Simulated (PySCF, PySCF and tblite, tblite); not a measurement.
# C2H11ClF2Si5: telling isomers apart by computed NMR, part 2 of 4

PySCF and tblite. Atoms count from 0. Earlier steps stand in the parts before.

## Step 5: GFN2-xTB relaxation, isomer B, conformer 1

The job: settings as JSON, then the geometry in Å.

```
{"job": {"xc": "GFN2-xTB", "basis": "xTB", "kind": "relax"}, "charge": 0, "multiplicity": 1}
C     -2.890200    -0.807200     0.887700
Si    -1.523700    -0.637500    -0.299800
F     -2.043200    -0.594200    -1.789600
Si    -0.088000     1.045900     0.180000
Si    -0.260300     2.733800    -1.262500
Si     1.589900    -0.372900    -0.345800
C      3.022200    -0.288200     0.783700
F      2.066700    -0.229500    -1.858900
Si     0.186900    -2.096900     0.056800
Cl     0.288900    -3.638400    -1.258300
H     -3.469700    -1.726400     0.715600
H     -3.608100     0.025000     0.799800
H     -2.563000    -0.824200     1.939100
H     -0.089300     1.396200     1.636200
H     -0.246300     2.280400    -2.676300
H      0.862600     3.687600    -1.059200
H     -1.522000     3.482700    -1.027400
H      2.723500    -0.373400     1.838700
H      3.569300     0.652900     0.681500
H      3.738200    -1.099200     0.600400
H      0.246900    -2.599600     1.457700
```

The log of the run:

```text
step      E/eV     max force
  0    -887.40587    2.522
  1    -887.65509    1.194
  2    -887.77391    0.684
  3    -887.83184    0.729
  4    -887.91218    0.589
  5    -887.98139    0.593
  6    -888.05104    0.631
  7    -888.10981    0.513
  8    -888.15733    0.511
  9    -888.19474    0.476
 10    -888.22757    0.350
 11    -888.25818    0.390
 12    -888.28052    0.305
 13    -888.29411    0.231
 14    -888.30149    0.197
 15    -888.30740    0.157
 16    -888.31452    0.259
 17    -888.32195    0.302
 18    -888.32897    0.224
 19    -888.33519    0.228
 20    -888.34065    0.246
 21    -888.34587    0.218
 22    -888.35077    0.218
 23    -888.35467    0.143
 24    -888.35808    0.169
 25    -888.36155    0.160
 26    -888.36445    0.147
 27    -888.36647    0.118
 28    -888.36797    0.072
 29    -888.36956    0.116
 30    -888.37178    0.186
 31    -888.37458    0.191
 32    -888.37698    0.112
 33    -888.37835    0.071
 34    -888.37915    0.059
 35    -888.37983    0.068
 36    -888.38066    0.071
 37    -888.38152    0.054
 38    -888.38215    0.049
 39    -888.38251    0.043
 40    -888.38279    0.036
 41    -888.38279    0.036
 42    -888.38292    0.030
 43    -888.38316    0.021
 44    -888.38323    0.024
 45    -888.38342    0.024
 46    -888.38352    0.022
 47    -888.38365    0.030
 48    -888.38381    0.032
 49    -888.38402    0.035
 50    -888.38418    0.029
 51    -888.38426    0.014
 52    -888.38431    0.016
 53    -888.38436    0.022
 54    -888.38443    0.025
 55    -888.38452    0.021
 56    -888.38460    0.025
 57    -888.38468    0.023
 58    -888.38475    0.025
 59    -888.38483    0.032
 60    -888.38492    0.025
 61    -888.38501    0.025
 62    -888.38511    0.025
 63    -888.38522    0.039
 64    -888.38535    0.047
 65    -888.38551    0.038
 66    -888.38569    0.032
 67    -888.38592    0.051
 68    -888.38626    0.066
 69    -888.38675    0.068
 70    -888.38725    0.061
 71    -888.38764    0.053
 72    -888.38799    0.037
 73    -888.38823    0.044
 74    -888.38856    0.048
 75    -888.38903    0.069
 76    -888.38962    0.079
 77    -888.39020    0.068
 78    -888.39062    0.042
 79    -888.39084    0.027
 80    -888.39099    0.028
 81    -888.39114    0.028
 82    -888.39127    0.037
 83    -888.39142    0.030
 84    -888.39159    0.032
 85    -888.39171    0.024
 86    -888.39186    0.032
 87    -888.39200    0.034
 88    -888.39211    0.028
 89    -888.39222    0.027
 90    -888.39234    0.027
 91    -888.39246    0.026
 92    -888.39258    0.023
 93    -888.39268    0.024
 94    -888.39278    0.023
 95    -888.39289    0.030
 96    -888.39300    0.027
 97    -888.39313    0.031
 98    -888.39328    0.038
 99    -888.39348    0.048
100    -888.39373    0.062
101    -888.39397    0.052
102    -888.39413    0.024
103    -888.39422    0.023
104    -888.39432    0.032
105    -888.39449    0.046
106    -888.39469    0.047
107    -888.39485    0.031
108    -888.39494    0.022
109    -888.39501    0.024
110    -888.39509    0.033
111    -888.39517    0.030
112    -888.39523    0.019
113    -888.39527    0.024
114    -888.39534    0.035
115    -888.39545    0.045
116    -888.39564    0.047
117    -888.39587    0.046
118    -888.39606    0.044
119    -888.39617    0.034
120    -888.39630    0.030
121    -888.39643    0.024
122    -888.39657    0.025
123    -888.39668    0.028
124    -888.39681    0.031
125    -888.39697    0.033
126    -888.39719    0.034
127    -888.39739    0.032
128    -888.39755    0.026
129    -888.39765    0.018
130    -888.39773    0.017
131    -888.39779    0.016
132    -888.39783    0.018
133    -888.39787    0.013
134    -888.39790    0.008
135    -888.39792    0.009
136    -888.39794    0.012
137    -888.39796    0.010
138    -888.39798    0.007
139    -888.39800    0.007
140    -888.39801    0.009
141    -888.39802    0.011
142    -888.39804    0.010
143    -888.39805    0.007
144    -888.39806    0.007
145    -888.39807    0.007
146    -888.39807    0.006
147    -888.39808    0.006
148    -888.39809    0.007
149    -888.39810    0.007
150    -888.39811    0.006
151    -888.39812    0.006
152    -888.39813    0.010
153    -888.39815    0.014
154    -888.39816    0.014
155    -888.39818    0.010
156    -888.39820    0.010
157    -888.39821    0.011
158    -888.39823    0.009
159    -888.39824    0.010
160    -888.39825    0.009
161    -888.39826    0.007
162    -888.39827    0.009
163    -888.39829    0.007
164    -888.39830    0.007
165    -888.39831    0.008
166    -888.39832    0.009
167    -888.39832    0.008
168    -888.39833    0.006
169    -888.39833    0.006
170    -888.39834    0.004
171    -888.39834    0.004
```

Relaxing gained 0.992 eV and moved the atoms by 0.48 Å on average (rms).

## Step 6: Shieldings, isomer B, conformer 1: CAM-B3LYP/6-31G*

The job: settings as JSON, then the geometry in Å.

```
{"job": {"xc": "CAM-B3LYP", "basis": "6-31G*", "kind": "nmr", "pop": false}, "charge": 0, "multiplicity": 1}
C     -2.903359    -0.911425     1.245457
Si    -1.591673    -0.659303    -0.109632
F     -2.501903    -0.593858    -1.470288
Si    -0.106299     1.203462    -0.071167
Si    -0.282033     2.926195    -1.620462
Si     1.676005    -0.375153    -0.163523
C      3.056440    -0.393662     1.145758
F      2.514994    -0.157630    -1.553828
Si     0.187350    -2.215562    -0.281314
Cl     0.253847    -3.288413    -2.014054
H     -3.455327    -1.838057     1.109507
H     -3.625744    -0.099832     1.241659
H     -2.443573    -0.939144     2.227839
H     -0.137053     1.815801     1.281760
H     -0.257272     2.381981    -2.979322
H      0.814964     3.896244    -1.519440
H     -1.525943     3.692837    -1.480493
H      2.641411    -0.496125     2.142976
H      3.628654     0.529609     1.119391
H      3.753805    -1.212786     0.989163
H      0.293789    -3.248236     0.759540
```

The log of the run:

```text
coarse grid: 20912 points
cycle   1  E = -2190.1247346516  dE =  7.086e-01  |g| = 8.970e-01  |ddm| = 4.120e+00
cycle   2  E = -2190.0265558890  dE =  9.818e-02  |g| = 1.241e+00  |ddm| = 2.357e+00
cycle   3  E = -2190.2970420077  dE = -2.705e-01  |g| = 8.507e-02  |ddm| = 1.384e+00
cycle   4  E = -2190.2985207314  dE = -1.479e-03  |g| = 4.165e-02  |ddm| = 1.325e-01
cycle   5  E = -2190.2990010275  dE = -4.803e-04  |g| = 5.027e-03  |ddm| = 5.024e-02
cycle   6  E = -2190.2990108783  dE = -9.851e-06  |g| = 1.461e-03  |ddm| = 1.108e-02
final grid: 176096 points
cycle   7  E = -2190.1771871981  dE = -1.277e-05  |g| = 4.367e-03  |ddm| = 1.910e-02
cycle   8  E = -2190.1771876988  dE = -5.007e-07  |g| = 4.447e-03  |ddm| = 8.975e-03
cycle   9  E = -2190.1771923428  dE = -4.644e-06  |g| = 4.928e-04  |ddm| = 4.337e-03
cycle  10  E = -2190.1771923867  dE = -4.384e-08  |g| = 1.306e-04  |ddm| = 5.834e-04
cycle  11  E = -2190.1771923909  dE = -4.175e-09  |g| = 3.882e-05  |ddm| = 2.643e-04
cycle  12  E = -2190.1771923914  dE = -5.739e-10  |g| = 7.208e-06  |ddm| = 7.901e-05
converged SCF energy = -2190.1771923914

GIAO shielding tensors (ppm)
atom      isotropic    diamagn.    paramagn.     s11        s22        s33       span
  0 C      189.526     250.434     -60.908    175.694    194.083    198.801     23.107
  1 Si     336.805     878.379    -541.574    274.554    331.703    404.158    129.604
  2 F      406.639     467.355     -60.716    362.385    413.805    443.725     81.340
  3 Si     483.087     885.626    -402.540    437.491    490.146    521.624     84.133
  4 Si     497.939     881.194    -383.254    481.433    504.846    507.539     26.106
  5 Si     336.808     878.382    -541.574    274.556    331.659    404.210    129.654
  6 C      189.527     250.443     -60.916    175.687    194.088    198.804     23.117
  7 F      406.671     467.359     -60.688    362.360    413.794    443.860     81.500
  8 Si     386.340     882.355    -496.015    325.715    404.914    428.390    102.674
  9 Cl    1078.734    1148.176     -69.441    977.756   1117.983   1140.465    162.709
 10 H       31.638      28.596       3.041     27.435     29.340     38.138     10.702
 11 H       31.635      29.698       1.937     27.358     29.724     37.824     10.466
 12 H       32.695      31.621       1.074     28.813     30.718     38.555      9.742
 13 H       29.235      33.642      -4.407     26.878     26.957     33.870      6.991
 14 H       28.403      30.211      -1.808     24.611     27.323     33.275      8.664
 15 H       28.614      29.412      -0.798     24.818     26.654     34.370      9.551
 16 H       28.614      29.412      -0.797     24.819     26.654     34.370      9.551
 17 H       32.696      31.622       1.074     28.813     30.718     38.556      9.743
 18 H       31.634      29.696       1.938     27.358     29.719     37.826     10.469
 19 H       31.636      28.600       3.036     27.432     29.344     38.132     10.700
 20 H       26.939      31.010      -4.071     24.096     25.558     31.163      7.066
```

It took 3.1 min on 1 thread of AMD EPYC, shared host; peak memory 1.1 GiB.

In short: HOMO -8.13 eV, LUMO -1.10 eV; dipole 4.35 D.

## Step 7: The ensemble, isomer B: properties at CAM-B3LYP/6-31G*

The job: settings as JSON, then the geometry in Å.

```
{"job": {"study": "conf", "smiles": "C[Si@]1(F)[Si@@H]([SiH3])[Si@@](C)(F)[Si@H]1Cl", "search": {"seed": 853, "n_embed": 45, "ff_keep": 10, "window": 2.5, "nmax": 6, "temps": [250, 298.15, 350], "t_ref": 298.15, "order": 0.0005}, "level": {"nmr": {"xc": "CAM-B3LYP", "basis": "6-31G*"}}, "kind": "conf"}, "charge": 0, "multiplicity": 1}
C     -2.903359    -0.911425     1.245457
Si    -1.591673    -0.659303    -0.109632
F     -2.501903    -0.593858    -1.470288
Si    -0.106299     1.203462    -0.071167
Si    -0.282033     2.926195    -1.620462
Si     1.676005    -0.375153    -0.163523
C      3.056440    -0.393662     1.145758
F      2.514994    -0.157630    -1.553828
Si     0.187350    -2.215562    -0.281314
Cl     0.253847    -3.288413    -2.014054
H     -3.455327    -1.838057     1.109507
H     -3.625744    -0.099832     1.241659
H     -2.443573    -0.939144     2.227839
H     -0.137053     1.815801     1.281760
H     -0.257272     2.381981    -2.979322
H      0.814964     3.896244    -1.519440
H     -1.525943     3.692837    -1.480493
H      2.641411    -0.496125     2.142976
H      3.628654     0.529609     1.119391
H      3.753805    -1.212786     0.989163
H      0.293789    -3.248236     0.759540
```

The log of the run:

```text
conformer  sym    E(xTB)   E(DFT)   G(298.15 K)  weight  dipole/D
    1     Cs      0.000    0.000    0.000   1.0000    4.352

mean shielding (ppm) by class
class atoms           250 K   298.15 K      350 K
  0 C  0,6          189.526    189.526    189.526
  1 Si 1,5          336.807    336.807    336.807
  2 F  2,7          406.655    406.655    406.655
  3 Si 3            483.087    483.087    483.087
  4 Si 4            497.939    497.939    497.939
  5 Si 8             386.34     386.34     386.34
  6 Cl 9           1078.734   1078.734   1078.734
  7 H  10,11,12      31.989     31.989     31.989
  8 H  13            29.235     29.235     29.235
  9 H  14,15,16      28.544     28.544     28.544
 10 H  20            26.939     26.939     26.939
```

The search (ETKDG and KDG, MMFF94s, GFN2-xTB) embedded 45 structures, kept 2 distinct ones after the force field and 1 after xTB; 1 was carried on (window 2.5 kcal/mol at the search's own energies). Energies: CAM-B3LYP/6-31G* with D3(BJ).

The conformers at 298 K:

```tsv
no.	group	mirror pair	ΔE xTB	ΔE DFT	ΔG	weight (%)	μ (D)	A, B, C (GHz)
1	Cs	no	0.00	0.00	0.00	100.0	4.35	0.53, 0.46, 0.33
```

Energies in kcal/mol. ΔG holds xTB vibrations and rotation, symmetry numbers and mirror pairs.

Shifts against references run at the same level (19F CFCl3 206.2, 1H TMS 32.47, 13C TMS 195.1, 29Si TMS 417.5 ppm of shielding), by class of atoms, at 298 K:

```tsv
atoms	environment	average
C0, C6	methyl carbon bonded to Si	5.5
H20	hydrogen on a silicon bonded to Cl, 2 Si, in a 4-membered ring	5.53
H14, H15, H16	hydrogen on a silicon bonded to Si	3.92
H13	hydrogen on a silicon bonded to 3 Si, in a 4-membered ring	3.23
H10, H11, H12 and 3 more	hydrogen on a methyl carbon bonded to Si	0.48
Si1, Si5	silicon bonded to C, F, 2 Si, in a 4-membered ring	80.6
Si8	silicon bonded to Cl, 2 Si, H, in a 4-membered ring	31.1
Si3	silicon bonded to 3 Si, H, in a 4-membered ring	-65.6
Si4	silicon bonded to Si, 3 H	-80.5
F2, F7	fluorine bonded to Si	-200.5
Cl9	chlorine bonded to Si	1079 (σ)
```

Effective distances for nuclear Overhauser effects, ⟨r⁻⁶⟩^(−1/6) over all pairs of two classes (Å): H13···H14 3.77.

## Step 8: GFN2-xTB relaxation, isomer C, conformer 1

The job: settings as JSON, then the geometry in Å.

```
{"job": {"xc": "GFN2-xTB", "basis": "xTB", "kind": "relax"}, "charge": 0, "multiplicity": 1}
C     -2.640100    -1.768400     0.593800
Si    -1.800200    -0.228500     0.078000
F     -2.811400     0.984100     0.014500
Si     0.044500     0.232700     1.309800
Si     0.464500     2.440600     1.351500
Si     1.231900    -0.820900    -0.295800
C      2.811700    -0.037100    -0.765800
F      1.453700    -2.364500     0.051200
Si    -0.474900    -0.489300    -1.738400
Cl    -0.255000     1.216800    -2.832900
H     -3.132900    -1.652600     1.569800
H     -1.970800    -2.622400     0.671100
H     -3.438000    -2.039300    -0.108200
H      0.079900    -0.445700     2.650100
H      0.430600     2.993200    -0.033000
H      1.824300     2.680000     1.900900
H     -0.513800     3.170500     2.193900
H      3.266200    -0.549400    -1.620600
H      3.539100    -0.077600     0.060300
H      2.700200     1.014900    -1.030200
H     -0.818300    -1.620200    -2.632600
```

The log of the run:

```text
step      E/eV     max force
  0    -887.65181    2.167
  1    -887.89071    1.250
  2    -888.00467    0.769
  3    -888.05648    0.738
  4    -888.13674    0.454
  5    -888.17846    0.427
  6    -888.21760    0.381
  7    -888.24517    0.391
  8    -888.26737    0.379
  9    -888.28579    0.318
 10    -888.30125    0.298
 11    -888.31377    0.386
 12    -888.32334    0.320
 13    -888.32916    0.169
 14    -888.33313    0.178
 15    -888.33749    0.173
 16    -888.34330    0.211
 17    -888.34987    0.222
 18    -888.35543    0.208
 19    -888.35933    0.153
 20    -888.36221    0.129
 21    -888.36447    0.119
 22    -888.36645    0.117
 23    -888.36856    0.128
 24    -888.37089    0.164
 25    -888.37330    0.179
 26    -888.37545    0.124
 27    -888.37715    0.103
 28    -888.37864    0.106
 29    -888.38021    0.134
 30    -888.38194    0.148
 31    -888.38386    0.125
 32    -888.38588    0.127
 33    -888.38767    0.120
 34    -888.38900    0.074
 35    -888.38996    0.061
 36    -888.39086    0.075
 37    -888.39197    0.085
 38    -888.39321    0.086
 39    -888.39431    0.071
 40    -888.39511    0.064
 41    -888.39567    0.055
 42    -888.39618    0.061
 43    -888.39669    0.071
 44    -888.39713    0.055
 45    -888.39748    0.040
 46    -888.39783    0.049
 47    -888.39834    0.061
 48    -888.39909    0.089
 49    -888.39994    0.092
 50    -888.40057    0.059
 51    -888.40092    0.035
 52    -888.40092    0.035
 53    -888.40107    0.034
 54    -888.40163    0.033
 55    -888.40175    0.030
 56    -888.40209    0.030
 57    -888.40226    0.041
 58    -888.40256    0.049
 59    -888.40284    0.047
 60    -888.40312    0.038
 61    -888.40337    0.050
 62    -888.40368    0.074
 63    -888.40405    0.077
 64    -888.40443    0.051
 65    -888.40475    0.053
 66    -888.40504    0.046
 67    -888.40536    0.052
 68    -888.40573    0.055
 69    -888.40610    0.061
 70    -888.40647    0.055
 71    -888.40691    0.075
 72    -888.40753    0.075
 73    -888.40831    0.088
 74    -888.40914    0.092
 75    -888.40986    0.068
 76    -888.41043    0.046
 77    -888.41086    0.048
 78    -888.41122    0.067
 79    -888.41155    0.059
 80    -888.41189    0.053
 81    -888.41227    0.057
 82    -888.41264    0.050
 83    -888.41302    0.064
 84    -888.41346    0.065
 85    -888.41401    0.065
 86    -888.41455    0.061
 87    -888.41499    0.050
 88    -888.41540    0.046
 89    -888.41588    0.068
 90    -888.41641    0.068
 91    -888.41683    0.057
 92    -888.41709    0.039
 93    -888.41730    0.042
 94    -888.41760    0.052
 95    -888.41803    0.057
 96    -888.41856    0.066
 97    -888.41915    0.069
 98    -888.41985    0.073
 99    -888.42073    0.082
100    -888.42160    0.067
101    -888.42219    0.054
102    -888.42247    0.041
103    -888.42266    0.037
104    -888.42288    0.033
105    -888.42315    0.042
106    -888.42341    0.040
107    -888.42364    0.042
108    -888.42384    0.037
109    -888.42402    0.035
110    -888.42416    0.027
111    -888.42430    0.025
112    -888.42441    0.026
113    -888.42461    0.029
114    -888.42480    0.033
115    -888.42497    0.031
116    -888.42507    0.029
117    -888.42514    0.018
118    -888.42520    0.024
119    -888.42528    0.028
120    -888.42539    0.026
121    -888.42551    0.032
122    -888.42565    0.032
123    -888.42581    0.036
124    -888.42596    0.036
125    -888.42609    0.028
126    -888.42617    0.018
127    -888.42624    0.021
128    -888.42634    0.030
129    -888.42648    0.042
130    -888.42664    0.038
131    -888.42676    0.020
132    -888.42683    0.020
133    -888.42689    0.022
134    -888.42698    0.033
135    -888.42711    0.034
136    -888.42728    0.033
137    -888.42744    0.028
138    -888.42758    0.020
139    -888.42769    0.022
140    -888.42782    0.035
141    -888.42799    0.044
142    -888.42820    0.040
143    -888.42843    0.038
144    -888.42867    0.041
145    -888.42894    0.040
146    -888.42921    0.055
147    -888.42946    0.053
148    -888.42971    0.035
149    -888.42994    0.032
150    -888.43008    0.029
151    -888.43033    0.038
152    -888.43060    0.039
153    -888.43087    0.042
154    -888.43108    0.041
155    -888.43124    0.038
156    -888.43139    0.027
157    -888.43153    0.032
158    -888.43166    0.025
159    -888.43177    0.025
160    -888.43186    0.021
161    -888.43193    0.026
162    -888.43200    0.027
163    -888.43206    0.019
164    -888.43210    0.016
165    -888.43213    0.014
166    -888.43215    0.012
167    -888.43218    0.010
168    -888.43219    0.009
169    -888.43221    0.010
170    -888.43222    0.010
171    -888.43223    0.010
172    -888.43224    0.007
173    -888.43225    0.006
174    -888.43225    0.006
175    -888.43226    0.007
176    -888.43226    0.007
177    -888.43227    0.008
178    -888.43228    0.007
179    -888.43228    0.005
180    -888.43229    0.004
```

Gain 0.780 eV; displacement 0.59 Å root mean square.

(Part 2 of 4 ends here.)
